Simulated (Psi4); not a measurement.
**CH4FGeN (SMILES [H]/N=[C](/F)[GeH3]) at wB97M-V/6-31G(d) (spherical functions)**

Aim: the vertical ionisation energy of CH4FGeN at wB97M-V/6-31G* (spherical functions), from 2 runs. 

The calculation is run with Psi4 1.11.

1 further run of the same task is left out (set aside as unsound or not needed). Runs told in other sessions of the task aren't counted.

## 1. The structure to begin with

The species is CH4FGeN (8 atoms), meant as a singlet with charge 0. As SMILES, `[H]/N=[C](/F)[GeH3]`. Geometry: relaxed at PBE0-D4/def2-TZVP.

Bond lengths: N1–C2 1.246 Å, C2–F3 1.346 Å, C2–Ge4 1.978 Å, N1–H5 1.016 Å, Ge4–H6 1.532 Å, Ge4–H7 1.534 Å, Ge4–H8 1.532 Å. Angles: N1–C2–F3 117.4°, N1–C2–Ge4 131.1°, F3–C2–Ge4 111.5°, C2–N1–H5 111.2°, C2–Ge4–H6 108.9°, C2–Ge4–H7 106.6°, C2–Ge4–H8 108.9°, H6–Ge4–H7 111.0°, H6–Ge4–H8 110.4°, H7–Ge4–H8 111.0°.

## 2. The energy at wB97M-V/6-31G(d) (spherical functions)

input.in

```
memory 2.2 GB

molecule m {
  0 1
  N
  C 1 R2
  F 2 R3 1 A3
  Ge 2 R4 1 A4 3 D4
  H 1 R5 2 A5 3 D5
  H 4 R6 2 A6 1 D6
  H 4 R7 6 A7 2 D7
  H 4 R8 6 A8 7 D8

  R2 = 1.246064
  R3 = 1.345504
  A3 = 117.35015
  R4 = 1.977801
  A4 = 131.12572
  D4 = 179.97709
  R5 = 1.015835
  A5 = 111.20808
  D5 = 179.99373
  R6 = 1.531939
  A6 = 108.85543
  D6 = -119.12724
  R7 = 1.533999
  A7 = 110.96278
  D7 = -117.00607
  R8 = 1.531874
  A8 = 110.43461
  D8 = -123.51613
  symmetry c1
}

set {
  basis                6-31G*
  puream               true
  e_convergence        1e-09
  d_convergence        1e-08
  scf_type             pk
  dft_radial_points    99
  dft_spherical_points 590
}

e, wfn = energy('wb97m-v', return_wfn=True)
```

The run is started by

```
$ psi4 -i input.in -o input.out -n 1
```

input.out:

```text
[...]
  Running in c1 symmetry.
[...]
  Nuclear repulsion =  257.992174955885957
[...]
  Multiplicity = 1
[...]
  Nalpha       = 29
  Nbeta        = 29
[...]
    Number of basis functions: 82
[...]
   @RKS iter   1: -2270.10242385421907   -2.33029e+00   3.27428e-02 DIIS/ADIIS
[...]
   @RKS iter  13: -2271.60011847580608   -3.18323e-12   3.02416e-09 DIIS
[...]
    Orbital Energies [Eh]
    ---------------------
    Doubly Occupied:
       1A   -399.351781     2A    -50.114636     3A    -44.521505
       4A    -44.521260     5A    -44.521225     6A    -24.923009
       7A    -14.516467     8A    -10.475020     9A     -6.439847
      10A     -4.573769    11A     -4.573089    12A     -4.572869
      13A     -1.357151    14A     -1.349513    15A     -1.349032
      16A     -1.347972    17A     -1.346542    18A     -1.346267
      19A     -1.041500    20A     -0.748572    21A     -0.699139
      22A     -0.616024    23A     -0.578318    24A     -0.562606
      25A     -0.485457    26A     -0.459248    27A     -0.450039
      28A     -0.410958    29A     -0.373252
[...]
  @RKS Final Energy: -2271.60011847580608
   => Energetics <=
    Nuclear Repulsion Energy =            257.9921749558859574
    One-Electron Energy =               -3674.2955673682927227
    Two-Electron Energy =                1224.7717874343293261
    DFT Exchange-Correlation Energy =     -80.3061232237391920
    Empirical Dispersion Energy =           0.0000000000000000
    VV10 Nonlocal Energy =                  0.2376097260103892
    Total Energy =                      -2271.6001184758060845
[...]
 Multipole Moments:
 ------------------------------------------------------------------------------------
     Multipole            Electronic (a.u.)      Nuclear  (a.u.)        Total (a.u.)
 ------------------------------------------------------------------------------------
 L = 1.  Multiply by 2.5417464519 to convert [e a0] to [Debye]
 Dipole X            :          0.0005859           -0.0006345           -0.0000486
 Dipole Y            :          2.8055306           -1.7103004            1.0952302
 Dipole Z            :          5.1827834           -4.7617152            0.4210682
 Magnitude           :                                                    1.1733829
[...]
```

It took 2.2 min on 1 thread of Intel Xeon Platinum 8488C (Sapphire Rapids), shared host; peak memory 1.4 GiB.

## 3. The doublet cation at the same level

ch4fgen.in

```
memory 2200 mb

molecule {
  1 2
  N      1.895900     0.222300    -0.348500
  C      0.908100     0.027300     0.385600
  F      1.137400    -0.127100     1.702400
  Ge    -1.019900    -0.103800    -0.035500
  H      1.617200     0.325400    -1.319900
  H     -1.766200     1.006900     0.710300
  H     -1.149700     0.071600    -1.553900
  H     -1.530700    -1.479600     0.403700
  symmetry c1
}

set {
  basis 6-31G*
  reference uks
  puream true
  e_convergence 1e-09
  d_convergence 1e-08
  scf_type pk
  dft_radial_points 99
  dft_spherical_points 590
  maxiter 100
}

E, wfn = energy("wb97m-v", return_wfn=True)
print_variables()
```

The run is started by

```
$ psi4 -i ch4fgen.in -o ch4fgen.out -n 1
```

ch4fgen.out:

```text
[...]
  Running in c1 symmetry.
[...]
  Nuclear repulsion =  257.992179624617791
[...]
  Multiplicity = 2
[...]
  Nalpha       = 29
  Nbeta        = 28
[...]
    Number of basis functions: 82
[...]
   @UKS iter   1: -2269.83541727496959   -2.06328e+00   3.21856e-02 DIIS/ADIIS
[...]
   @UKS iter  18: -2271.21959323596502   -6.82121e-12   9.71913e-09 DIIS
[...]
   @S^2 Observed:                7.580248653E-01
[...]
    Orbital Energies [Eh]
    ---------------------
    Alpha Occupied:
       1A   -399.571410     2A    -50.334017     3A    -44.742329
       4A    -44.740028     5A    -44.740009     6A    -25.194820
       7A    -14.872919     8A    -10.771063     9A     -6.659187
      10A     -4.797708    11A     -4.789972    12A     -4.789793
      13A     -1.621019    14A     -1.573264    15A     -1.569009
      16A     -1.568915    17A     -1.563243    18A     -1.563071
      19A     -1.362538    20A     -1.022599    21A     -0.961851
      22A     -0.894429    23A     -0.841833    24A     -0.828245
      25A     -0.773526    26A     -0.717490    27A     -0.678796
      28A     -0.651514    29A     -0.651179
    Alpha Virtual:
[...]
  @UKS Final Energy: -2271.21959323596502
   => Energetics <=
    Nuclear Repulsion Energy =            257.9921796246177905
    One-Electron Energy =               -3660.0979720927043672
    Two-Electron Energy =                1210.7601726340315054
    DFT Exchange-Correlation Energy =     -80.1089211793896396
    Empirical Dispersion Energy =           0.0000000000000000
    VV10 Nonlocal Energy =                  0.2349477774795430
    Total Energy =                      -2271.2195932359654762
  UHF NO Occupations:
  HONO-2 :   27  A 1.9982742
  HONO-1 :   28  A 1.9980944
[...]
 Multipole Moments:
 ------------------------------------------------------------------------------------
     Multipole            Electronic (a.u.)      Nuclear  (a.u.)        Total (a.u.)
 ------------------------------------------------------------------------------------
 L = 1.  Multiply by 2.5417464519 to convert [e a0] to [Debye]
 Dipole X            :         -4.1328597            4.8042873            0.6714275
 Dipole Y            :         -0.4671598            0.6620271            0.1948673
 Dipole Z            :          0.4786813           -1.4420851           -0.9634039
 Magnitude           :                                                    1.1903509
[...]
```

Run time: 3.5 min. Hardware: 1 thread of Intel Xeon Platinum 8488C (Sapphire Rapids), shared host; peak memory 1.4 GiB.

## 4. Results

Level: wB97M-V/6-31G* (spherical functions).

| quantity | value |
| --- | --- |
| singlet CH4FGeN: total energy | -2271.60012 Eh |
| singlet CH4FGeN: dipole moment | 2.98 D |
| singlet CH4FGeN: HOMO energy | -10.16 eV |
| singlet CH4FGeN: LUMO energy | 2.08 eV |
| singlet CH4FGeN: HOMO–LUMO gap | 12.24 eV |
| doublet cation: total energy | -2271.21959 Eh |
| doublet cation: HOMO energy (highest over α and β) | -17.57 eV |
| doublet cation: LUMO energy (lowest over α and β) | -10.48 eV |
| doublet cation: ⟨S²⟩ | 0.758 |
| vertical ionisation energy (to the doublet cation) | 10.355 eV |

What this shows: Removing an electron at fixed nuclei costs 10.35 eV (239 kcal/mol). The negative HOMO energy of the first species, 10.16 eV, lies 0.20 eV below that difference.
